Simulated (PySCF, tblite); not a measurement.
# C₅H₁₅B₂N: geometry, infrared bands and NMR shifts

Wanted: the infrared bands and NMR shifts of C₅H₁₅B₂N (`B[C@@H]1[BH2-][N+](C)(C)[C@H]1C`), by calculation.

The runs use tblite 0.8.0 and PySCF 2.14.0, with density-fitted response routines of our own; the level of theory stands in each step. All values are computed, except where a source is named. Atoms count from 0, in the outputs and in this text.

**1. The molecule as given**

23 atoms, charge 0, multiplicity 1; geometry from: force field or distance geometry start.

Bonds of the start (Å): B0–C1 1.58, C1–B2 1.57, B2–N3 1.55, N3–C4 1.43, N3–C5 1.44, N3–C6 1.43, C6–C7 1.50, C6–C1 1.49, B0–H8 1.19, B0–H9 1.18, C1–H10 1.10, B2–H11 1.18, B2–H12 1.18, C4–H13 1.12, C4–H14 1.11, C4–H15 1.12, C5–H16 1.11, C5–H17 1.12, C5–H18 1.09, C6–H19 1.11, C7–H20 1.10, C7–H21 1.11, C7–H22 1.12.

**2. Optimising the geometry with GFN2-xTB**

The job: settings as JSON, then the geometry in Å.

```
{"job": {"kind": "relax", "xc": "GFN2-xTB", "basis": "xTB"}, "charge": 0, "multiplicity": 1}
B      2.664100    -0.602500    -0.339000
C      1.220300    -0.377000     0.256800
B      0.181600    -1.418300    -0.306200
N     -0.775400    -0.215600    -0.074200
C     -1.882000    -0.286500    -0.970500
C     -1.208100    -0.269300     1.296300
C      0.334000     0.617300    -0.419800
C      0.364300     2.022000     0.097800
H      3.269000    -1.536900     0.084600
H      3.309600     0.372600    -0.530600
H      1.266000    -0.255800     1.352800
H      0.326900    -1.596500    -1.464800
H     -0.051200    -2.371800     0.356600
H     -1.570700    -0.122700    -2.031100
H     -2.364400    -1.278700    -0.867700
H     -2.664600     0.448300    -0.659600
H     -2.205000    -0.764900     1.302600
H     -0.574900    -0.914300     1.955700
H     -1.352700     0.692800     1.797600
H      0.449100     0.632200    -1.524600
H     -0.286800     2.229800     0.955000
H      1.402200     2.239900     0.430700
H      0.144000     2.782600    -0.688500
```

On the command line:

```console
$ OMP_NUM_THREADS=1 python probes_run.py task.json out
```

This one command runs all jobs of the session in turn.

The log of the run:

```text
step      E/eV     max force
  0    -644.48306    3.997
  1    -644.97304    2.082
  2    -645.18552    1.437
  3    -645.35615    0.952
  4    -645.47132    0.629
  5    -645.50856    0.410
  6    -645.53850    0.436
  7    -645.57058    0.488
  8    -645.60370    0.499
  9    -645.63110    0.377
 10    -645.65170    0.320
 11    -645.67045    0.285
 12    -645.68898    0.352
 13    -645.70759    0.428
 14    -645.72648    0.429
 15    -645.74689    0.361
 16    -645.77053    0.438
 17    -645.79474    0.482
 18    -645.81478    0.337
 19    -645.83083    0.239
 20    -645.84723    0.312
 21    -645.86594    0.455
 22    -645.88735    0.466
 23    -645.90909    0.318
 24    -645.92814    0.316
 25    -645.94443    0.365
 26    -645.95889    0.290
 27    -645.96990    0.435
 28    -645.98460    0.333
 29    -645.99663    0.228
 30    -646.00849    0.213
 31    -646.01920    0.298
 32    -646.03738    0.346
 33    -646.05253    0.278
 34    -646.06111    0.218
 35    -646.06647    0.203
 36    -646.07060    0.190
 37    -646.07655    0.249
 38    -646.08061    0.167
 39    -646.08590    0.153
 40    -646.08993    0.161
 41    -646.09529    0.198
 42    -646.10011    0.162
 43    -646.10495    0.144
 44    -646.10989    0.146
 45    -646.11589    0.238
 46    -646.12220    0.258
 47    -646.12759    0.174
 48    -646.13147    0.172
 49    -646.13453    0.142
 50    -646.13758    0.152
 51    -646.14116    0.153
 52    -646.14499    0.138
 53    -646.14820    0.126
 54    -646.15062    0.102
 55    -646.15277    0.095
 56    -646.15495    0.101
 57    -646.15690    0.099
 58    -646.15830    0.107
 59    -646.15956    0.077
 60    -646.16079    0.064
 61    -646.16192    0.060
 62    -646.16282    0.055
 63    -646.16340    0.059
 64    -646.16390    0.061
 65    -646.16466    0.062
 66    -646.16574    0.065
 67    -646.16691    0.061
 68    -646.16784    0.065
 69    -646.16852    0.066
 70    -646.16911    0.050
 71    -646.16961    0.046
 72    -646.16996    0.036
 73    -646.17022    0.031
 74    -646.17051    0.035
 75    -646.17088    0.035
 76    -646.17124    0.030
 77    -646.17146    0.024
 78    -646.17160    0.023
 79    -646.17172    0.023
 80    -646.17187    0.027
 81    -646.17203    0.030
 82    -646.17217    0.033
 83    -646.17229    0.029
 84    -646.17240    0.025
 85    -646.17251    0.021
 86    -646.17260    0.022
 87    -646.17267    0.019
 88    -646.17273    0.014
 89    -646.17278    0.013
 90    -646.17281    0.013
 91    -646.17284    0.012
 92    -646.17286    0.010
 93    -646.17288    0.008
```

The steps of the relaxation: (not every step is listed)

```
step  energy from step 0 (eV)  largest force (eV/Å)
   0                   0.0000                3.9974
   1                  -0.4900                2.0818
   2                  -0.7025                1.4368
   3                  -0.8731                0.9517
   4                  -0.9883                0.6294
   5                  -1.0255                0.4097
   6                  -1.0554                0.4362
   7                  -1.0875                0.4878
   8                  -1.1206                0.4989
  16                  -1.2875                0.4375
  24                  -1.4451                0.3156
  32                  -1.5543                0.3460
  40                  -1.6069                0.1609
  48                  -1.6484                0.1721
  56                  -1.6719                0.1011
  64                  -1.6808                0.0610
  72                  -1.6869                0.0355
  80                  -1.6888                0.0266
  88                  -1.6897                0.0137
  89                  -1.6897                0.0135
  90                  -1.6898                0.0128
  91                  -1.6898                0.0122
  92                  -1.6898                0.0100
  93                  -1.6898                0.0082
```

Distances of close pairs at the start and the end, largest changes first:

```
  bond  before (Å)  after (Å)  change (Å)
 C1–B2       1.575      1.685      +0.110
 B2–N3       1.554      1.648      +0.094
 N3–C6       1.430      1.492      +0.063
 B0–C1       1.578      1.527      -0.051
C5–H17       1.119      1.086      -0.032
 C1–C6       1.494      1.524      +0.030
 N3–C4       1.426      1.455      +0.030
C4–H13       1.117      1.088      -0.030
```

The final coordinates are the input of the step that follows.

**3. Harmonic vibrations with GFN2-xTB**

The job: settings as JSON, then the geometry in Å.

```
{"job": {"kind": "ir", "xc": "GFN2-xTB", "basis": "xTB"}, "charge": 0, "multiplicity": 1}
B      2.741542    -0.614086    -0.477924
C      1.434580    -0.390815     0.279116
B      0.273552    -1.545673    -0.118182
N     -0.787713    -0.284603    -0.090578
C     -1.757665    -0.161740    -1.168748
C     -1.470679    -0.186346     1.192066
C      0.398976     0.610875    -0.218973
C      0.309251     1.959076     0.476545
H      3.617494    -1.212774     0.020890
H      2.866248    -0.237729    -1.583761
H      1.525505    -0.343739     1.364406
H      0.336027    -1.961474    -1.225232
H      0.008326    -2.355476     0.702580
H     -1.256132    -0.291839    -2.125317
H     -2.514876    -0.939180    -1.070463
H     -2.247259     0.816487    -1.149950
H     -2.160211    -1.024562     1.289597
H     -0.745314    -0.249732     1.998286
H     -2.031572     0.747615     1.277383
H      0.544932     0.778751    -1.289295
H      0.279339     1.858497     1.558971
H      1.196165     2.534204     0.220173
H     -0.565269     2.521246     0.148490
```

The log of the run:

```text
mode    cm-1     km/mol
  1      93.6      0.49
  2     159.2      1.20
  3     198.0      0.21
  4     219.8      0.21
  5     251.6      0.65
  6     287.6      0.44
  7     298.2      2.51
  8     307.6      1.16
  9     335.6      0.10
 10     348.6      3.95
 11     389.3      0.48
 12     436.7      0.81
 13     517.8      0.76
 14     549.0      6.57
 15     650.1     45.74
 16     762.7     20.34
 17     774.6     11.97
 18     793.4      1.12
 19     835.8     45.65
 20     852.8    159.99
 21     886.5     25.74
 22     936.4      2.65
 23     995.7     25.70
 24    1021.2    109.02
 25    1030.6      6.48
 26    1056.3     56.61
 27    1067.6      5.24
 28    1084.6      5.09
 29    1090.3     39.37
 30    1116.5     48.83
 31    1164.4     10.34
 32    1186.3     17.13
 33    1194.1     14.35
 34    1223.7     93.54
 35    1234.9     72.11
 36    1250.8      6.66
 37    1268.5     31.98
 38    1331.8     17.92
 39    1361.4     24.32
 40    1403.4      2.58
 41    1407.6      5.58
 42    1423.8      1.37
 43    1469.2      2.85
 44    1479.8      4.70
 45    1482.1      5.23
 46    1491.3     11.27
 47    1499.9      5.49
 48    1510.1      5.03
 49    2514.3    190.82
 50    2517.6    191.27
 51    2592.0    188.85
 52    2625.0    208.02
 53    2950.4     21.66
 54    2955.8     36.16
 55    2969.4     44.46
 56    2975.0     87.25
 57    3000.6     65.78
 58    3013.3      1.18
 59    3017.3     44.61
 60    3035.0     23.71
 61    3038.9     23.92
 62    3046.3     18.31
 63    3054.8     18.49
```

Which atoms move in the most intense modes:

```
cm⁻¹  km/mol                                atoms
 853   160.0   H9 20 %, H8 17 %, B0 15 %, C1 15 %
1021   109.0          H11 42 %, H12 32 %, B2 16 %
1224    93.5  H8 24 %, H9 21 %, B0 20 %, H10 19 %
2514   190.8          H11 55 %, H12 34 %, B2 11 %
2518   191.3                   H12 58 %, H11 37 %
2592   188.8                              H9 85 %
2625   208.0                              H8 83 %
2975    87.2                             H10 91 %
```

**4. Shielding tensors: PBE0/pcSseg-1**

The job, as its differences from that of step 3:

```diff
@@ -1,2 +1,2 @@
-{"job": {"kind": "ir", "xc": "GFN2-xTB", "basis": "xTB"}, "charge": 0, "multiplicity": 1}
+{"job": {"kind": "nmr", "xc": "PBE0", "basis": "pcSseg-1"}, "charge": 0, "multiplicity": 1}
 B      2.741542    -0.614086    -0.477924
```

Level: GIAO PBE0/pcSseg-1 NMR shielding, non-relativistic, gas phase.

The log of the run:

```text
coarse grid: 17968 points
cycle   1  E = -303.4430787411  dE =  7.952e-01  |g| = 5.041e-01  |ddm| = 3.986e+00
cycle   2  E = -303.4329692123  dE =  1.011e-02  |g| = 5.751e-01  |ddm| = 1.089e+00
cycle   3  E = -303.5147431362  dE = -8.177e-02  |g| = 7.209e-02  |ddm| = 5.741e-01
cycle   4  E = -303.5157521069  dE = -1.009e-03  |g| = 2.872e-02  |ddm| = 7.928e-02
cycle   5  E = -303.5159330666  dE = -1.810e-04  |g| = 7.135e-03  |ddm| = 2.663e-02
cycle   6  E = -303.5159442708  dE = -1.120e-05  |g| = 2.450e-03  |ddm| = 8.089e-03
cycle   7  E = -303.5159455776  dE = -1.307e-06  |g| = 5.605e-04  |ddm| = 2.243e-03
final grid: 170032 points
cycle   8  E = -303.5611599952  dE = -9.869e-05  |g| = 1.014e-02  |ddm| = 5.167e-02
cycle   9  E = -303.5611523611  dE =  7.634e-06  |g| = 1.153e-02  |ddm| = 2.082e-02
cycle  10  E = -303.5611876210  dE = -3.526e-05  |g| = 1.349e-03  |ddm| = 1.179e-02
cycle  11  E = -303.5611880475  dE = -4.265e-07  |g| = 3.416e-04  |ddm| = 1.543e-03
cycle  12  E = -303.5611880695  dE = -2.208e-08  |g| = 1.110e-04  |ddm| = 2.772e-04
cycle  13  E = -303.5611880721  dE = -2.558e-09  |g| = 3.150e-05  |ddm| = 1.119e-04
cycle  14  E = -303.5611880723  dE = -2.091e-10  |g| = 7.800e-06  |ddm| = 3.036e-05
converged SCF energy = -303.5611880723

GIAO shielding tensors (ppm)
atom      isotropic    diamagn.    paramagn.     s11        s22        s33       span
  0 B       25.406     192.502    -167.096    -51.124      2.433    124.909    176.033
  1 C      142.470     256.345    -113.875     92.309    147.154    187.948     95.639
  2 B      113.920     191.743     -77.823     92.017    102.783    146.961     54.944
  3 N      218.940     326.192    -107.252    187.745    226.396    242.680     54.935
  4 C      136.248     247.342    -111.094     99.926    123.731    185.088     85.162
  5 C      144.227     248.967    -104.741    119.092    134.203    179.385     60.293
  6 C      114.357     252.230    -137.873     92.869    100.107    150.095     57.225
  7 C      168.271     248.267     -79.996    158.692    159.433    186.690     27.998
  8 H       24.802      29.977      -5.176     18.746     27.420     28.239      9.493
  9 H       24.586      30.856      -6.271     16.673     27.760     29.325     12.652
 10 H       29.065      34.128      -5.063     26.214     28.209     32.773      6.559
 11 H       29.186      32.843      -3.658     25.884     28.709     32.963      7.079
 12 H       29.239      32.391      -3.152     25.745     28.029     33.943      8.198
 13 H       29.188      31.270      -2.082     24.857     27.342     35.365     10.508
 14 H       29.326      30.025      -0.700     25.255     26.757     35.966     10.711
 15 H       29.371      31.035      -1.663     25.483     26.852     35.780     10.297
 16 H       29.476      30.682      -1.206     25.797     26.947     35.685      9.888
 17 H       28.697      32.264      -3.567     24.676     27.125     34.292      9.616
 18 H       29.825      31.653      -1.829     25.775     27.946     35.754      9.979
 19 H       27.940      36.017      -8.076     24.943     27.602     31.277      6.334
 20 H       30.653      31.711      -1.058     26.758     29.904     35.297      8.539
 21 H       30.636      29.910       0.725     26.549     27.838     37.520     10.971
 22 H       30.539      31.340      -0.801     25.962     28.384     37.271     11.308
```

Wall time 55 s (1 thread of Arm Neoverse V1, shared host); peak memory 0.95 GiB.

Shifts follow as δ = σ(reference) − σ, with reference shieldings (ppm) from runs at the same level and on the same kind of geometry: ¹H TMS 31.72, ¹³C TMS 186.9, ¹⁵N NH3 267.7, ¹¹B BF3·OEt2 100.1. The references are single molecules in the gas phase, so shifts against H2O, NH3, PH3, H3PO4 or CFCl3 are not on the usual liquid scales and can be off by tens of ppm. Atoms listed in one row are averaged.

```
        atoms                                               environment  σ (ppm)  δ (ppm)  δ scaled to CDCl3
           C6                                        sp3 CH bonded to N    114.4     72.6               68.9
           C4                                 methyl carbon bonded to N    136.2     50.7               47.5
           C1                                      sp3 CH bonded to 2 B    142.5     44.5               41.5
           C5                                 methyl carbon bonded to N    144.2     42.7               39.8
           C7                                             methyl carbon    168.3     18.7               16.3
       H8, H9                           hydrogen on a boron bonded to C    24.69     7.02                  –
          H19                         hydrogen on an sp3 CH bonded to N    27.94     3.78               3.67
          H10                       hydrogen on an sp3 CH bonded to 2 B    29.07     2.65               2.61
          H11  hydrogen on a boron bonded to C, N, in a 4-membered ring    29.19     2.53                  –
          H12  hydrogen on a boron bonded to C, N, in a 4-membered ring    29.24     2.48                  –
H13, H14, H15                   hydrogen on a methyl carbon bonded to N    29.30     2.42               2.39
H16, H17, H18                   hydrogen on a methyl carbon bonded to N    29.33     2.38               2.35
H20, H21, H22                               hydrogen on a methyl carbon    30.61     1.11               1.15
           B0                                    boron bonded to C, 2 H     25.4     74.7                  –
           B2           boron bonded to C, N, 2 H, in a 4-membered ring    113.9    -13.9                  –
           N3                          donor nitrogen of a Lewis adduct    218.9     48.8                  –
```

The scaled column applies a straight-line fit of computed shieldings to shifts measured in CDCl3 (root-mean-square error 0.16 ppm for H, 1.9 ppm for C).

The run also stored atomic charges by several schemes (e):

```
atoms  Mulliken    IAO  Hirshfeld  ESP fit
   B0      0.22   0.01       0.11     0.24
   C1     -0.50  -0.38      -0.18    -0.28
   B2      0.07  -0.16      -0.01     0.10
   N3     -0.66  -0.04       0.04     0.14
   C4     -0.06  -0.31      -0.05    -0.45
   C5     -0.07  -0.30      -0.05    -0.48
   C6     -0.11   0.02       0.04     0.36
   C7     -0.18  -0.43      -0.12    -0.63
```

Mayer bond orders: B0–C1 1.11, C1–B2 0.79, B2–N3 0.58, N3–C4 0.92, N3–C5 0.92, N3–C6 0.82, C6–C7 1.07, C6–C1 0.96.

Ring of atoms C1, B2, N3, C6: NICS(0) -6.7, NICS(1) -2.0, NICS(1)zz 1.3 ppm (means of both faces).

**5. Results**

```
                                                              quantity                                               value
                             strongest single infrared mode (GFN2-xTB)                               2625 cm⁻¹, 208 km/mol
                                          zero-point energy (GFN2-xTB)                                      124.4 kcal/mol
                                ¹³C shifts against TMS (PBE0/pcSseg-1)                    72.6, 50.7, 44.5, 42.7, 18.7 ppm
¹H shifts against TMS (PBE0/pcSseg-1, means over atoms taken as alike)  7.02, 3.78, 2.65, 2.53, 2.48, 2.42, 2.38, 1.11 ppm
                           ¹¹B shifts against BF3·OEt2 (PBE0/pcSseg-1)                                     74.7, -13.9 ppm
                                ¹⁵N shifts against NH3 (PBE0/pcSseg-1)                                            48.8 ppm
```

In words: Relaxing lowered the energy by 1.690 eV in 93 steps; the close pair that moved most is C1–B2, from 1.575 to 1.685 Å. All 63 modes are real, so the xTB geometry is a minimum. The strongest single mode, at 2625 cm⁻¹, moves mainly H8. GFN2-xTB is a fitted tight-binding method: band positions and strengths are rough. Its intensities can rank the bands wrongly. C6 (sp3 CH bonded to N) lies farthest downfield among carbon, at 72.6 ppm; deshielded by the electronegative neighbour. At PBE0/pcSseg-1: The largest span, 176 ppm, is at B0, where the paramagnetic term is -167 ppm.
